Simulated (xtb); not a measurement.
# CH8AlBSi (SMILES CB[SiH2][AlH2]) at GFN1-xTB

Wanted: a structure relaxation of CH8AlBSi. 

Program for the calculation: xtb 6.7.1.

5 further runs of the same task are left out: 5 set aside as unsound or not needed.

### Step 1. The molecule

The species is CH8AlBSi (12 atoms), meant as a singlet with charge 0. SMILES: `CB[SiH2][AlH2]`. Geometry: relaxed at PBE0-D4/def2-TZVP. This is one conformer, not always the lowest. The run starts from this shape.

Bond lengths: C1–B2 1.555 Å, B2–Si3 1.992 Å, Si3–Al4 2.463 Å, C1–H5 1.094 Å, C1–H6 1.091 Å, C1–H7 1.103 Å, B2–H8 1.202 Å, Si3–H9 1.494 Å, Si3–H10 1.491 Å, Al4–H11 1.589 Å, Al4–H12 1.590 Å. Some angles: C1–B2–Si3 123.5°, B2–Si3–Al4 101.8°, C1–B2–H8 118.5°, Si3–B2–H8 118.0°, B2–C1–H5 113.2°, B2–C1–H6 116.2°, B2–C1–H7 104.8°, B2–Si3–H9 113.6°, B2–Si3–H10 115.0°, Al4–Si3–H9 107.4°.

### Step 2. A geometry optimisation at GFN1-xTB

Contents of xtb.inp:

```
$chrg 0
$spin 0
$end
```

Contents of geo.gen:

```
12 C
 C B Si Al H
   1  1     -1.08980000      1.68130000      0.15230000
   2  2     -0.05860000      0.75200000      0.85380000
   3  3      1.34330000     -0.27040000     -0.12450000
   4  4      0.17680000     -2.38360000     -0.61390000
   5  5     -2.10160000      1.58780000      0.55870000
   6  5     -1.12200000      1.63040000     -0.93710000
   7  5     -0.77280000      2.70390000      0.41600000
   8  5     -0.14480000      0.59430000      2.04180000
   9  5      1.72550000      0.34140000     -1.43290000
  10  5      2.57650000     -0.55970000      0.66180000
  11  5      0.40090000     -3.67930000      0.27840000
  12  5     -0.85650000     -2.45300000     -1.82040000
```

The run is started by

```
$ xtb geo.gen --gfn 1 --pop --cycles 100 --input xtb.inp -o lax > xtb.out
```

The program printed:

```text
* xtb version 6.7.1
[...]
          :  # basis functions                  44          :
[...]
          :  # electrons                        22          :
[...]
          :  Hamiltonian                  GFN1-xTB          :
[...]
          :  net charge                          0          :
          :  unpaired electrons                  0          :
[...]
   *** convergence criteria satisfied after 10 iterations ***
[...]
   *** GEOMETRY OPTIMIZATION CONVERGED AFTER 11 ITERATIONS ***
[...]
   *** convergence criteria satisfied after 3 iterations ***
[...]
         ::                     SUMMARY                     ::
         :::::::::::::::::::::::::::::::::::::::::::::::::::::
         :: total energy             -10.921094312767 Eh    ::
         :: gradient norm              0.000811267773 Eh/a0 ::
         :: HOMO-LUMO gap              2.264506867524 eV    ::
         ::.................................................::
         :: SCC energy               -11.032711471579 Eh    ::
         :: -> electrostatic           0.010607061164 Eh    ::
         :: repulsion energy           0.115316322273 Eh    ::
         :: dispersion energy         -0.003699163461 Eh    ::
         :: halogen bond corr.         0.000000000000 Eh    ::
         :: add. restraining           0.000000000000 Eh    ::
         :: total charge              -0.000000000000 e     ::
         :::::::::::::::::::::::::::::::::::::::::::::::::::::
[...]
        11        2.0000           -0.4018751             -10.9356 (HOMO)
        12                         -0.3186560              -8.6711 (LUMO)
[...]
     #   Z sym  total        # sym  WBO       # sym  WBO       # sym  WBO
 ---------------------------------------------------------------------------
     1   6 C    3.981 --     2 B    1.023     6 H    0.976     5 H    0.958
                             7 H    0.948
     2   5 B    3.202 --     3 Si   1.028     1 C    1.023     8 H    0.901
                             4 Al   0.104
     3  14 Si   3.989 --     2 B    1.028     4 Al   0.908    10 H    0.875
                             9 H    0.875
     4  13 Al   2.825 --     3 Si   0.908    12 H    0.828    11 H    0.828
                             2 B    0.104
     5   1 H    1.001 --     1 C    0.958
     6   1 H    1.003 --     1 C    0.976
     7   1 H    0.997 --     1 C    0.948
     8   1 H    0.994 --     2 B    0.901
     9   1 H    0.988 --     3 Si   0.875
[...]
          | TOTAL ENERGY              -10.921094312767 Eh   |
          | GRADIENT NORM               0.000811267773 Eh/α |
          | HOMO-LUMO GAP               2.264506867524 eV   |
           -------------------------------------------------
[...]
```

Standard error:

```text
normal termination of xtb
```

Run time: 0.13 s. Hardware: 1 thread of Intel Xeon 6975P-C (Granite Rapids), shared host.

Step by step:

```csv
step,energy from the first frame kept (eV)
0,0.0000
1,-0.0496
2,-0.1452
3,-0.1534
4,-0.1587
5,-0.1589
6,-0.1632
7,-0.1662
8,-0.1679
9,-0.1693
10,-0.1697
```

After the run. Bond lengths: C1–B2 1.582 Å, B2–Si3 1.987 Å, Si3–Al4 2.391 Å, C1–H5 1.092 Å, C1–H6 1.091 Å, C1–H7 1.093 Å, B2–H8 1.214 Å, Si3–H9 1.483 Å, Si3–H10 1.483 Å, Al4–H11 1.580 Å, Al4–H12 1.582 Å. Some angles: C1–B2–Si3 126.7°, B2–Si3–Al4 115.6°, C1–B2–H8 112.6°, Si3–B2–H8 120.4°, B2–C1–H5 110.9°, B2–C1–H6 114.5°, B2–C1–H7 108.7°, B2–Si3–H9 108.0°, B2–Si3–H10 106.4°, Al4–Si3–H9 111.6°.

### Step 3. What came out

Level: GFN1-xTB.

| quantity | value |
| --- | --- |
| total energy at the end | -10.92109 Eh |
| dipole moment | 0.93 D |
| HOMO energy | -10.94 eV |
| LUMO energy | -8.67 eV |
| HOMO–LUMO gap | 2.26 eV |
| dispersion energy | -9.71 kJ/mol |

**Reading.** At the final geometry: Bond lengths: C1–B2 1.582 Å, B2–Si3 1.987 Å, Si3–Al4 2.391 Å, C1–H5 1.092 Å, C1–H6 1.091 Å, C1–H7 1.093 Å, B2–H8 1.214 Å, Si3–H9 1.483 Å, Si3–H10 1.483 Å, Al4–H11 1.580 Å, Al4–H12 1.582 Å. Some angles: C1–B2–Si3 126.7°, B2–Si3–Al4 115.6°, C1–B2–H8 112.6°, Si3–B2–H8 120.4°, B2–C1–H5 110.9°, B2–C1–H6 114.5°, B2–C1–H7 108.7°, B2–Si3–H9 108.0°, B2–Si3–H10 106.4°, Al4–Si3–H9 111.6°. The optimisation took 11 steps and changed the energy by -0.170 eV.
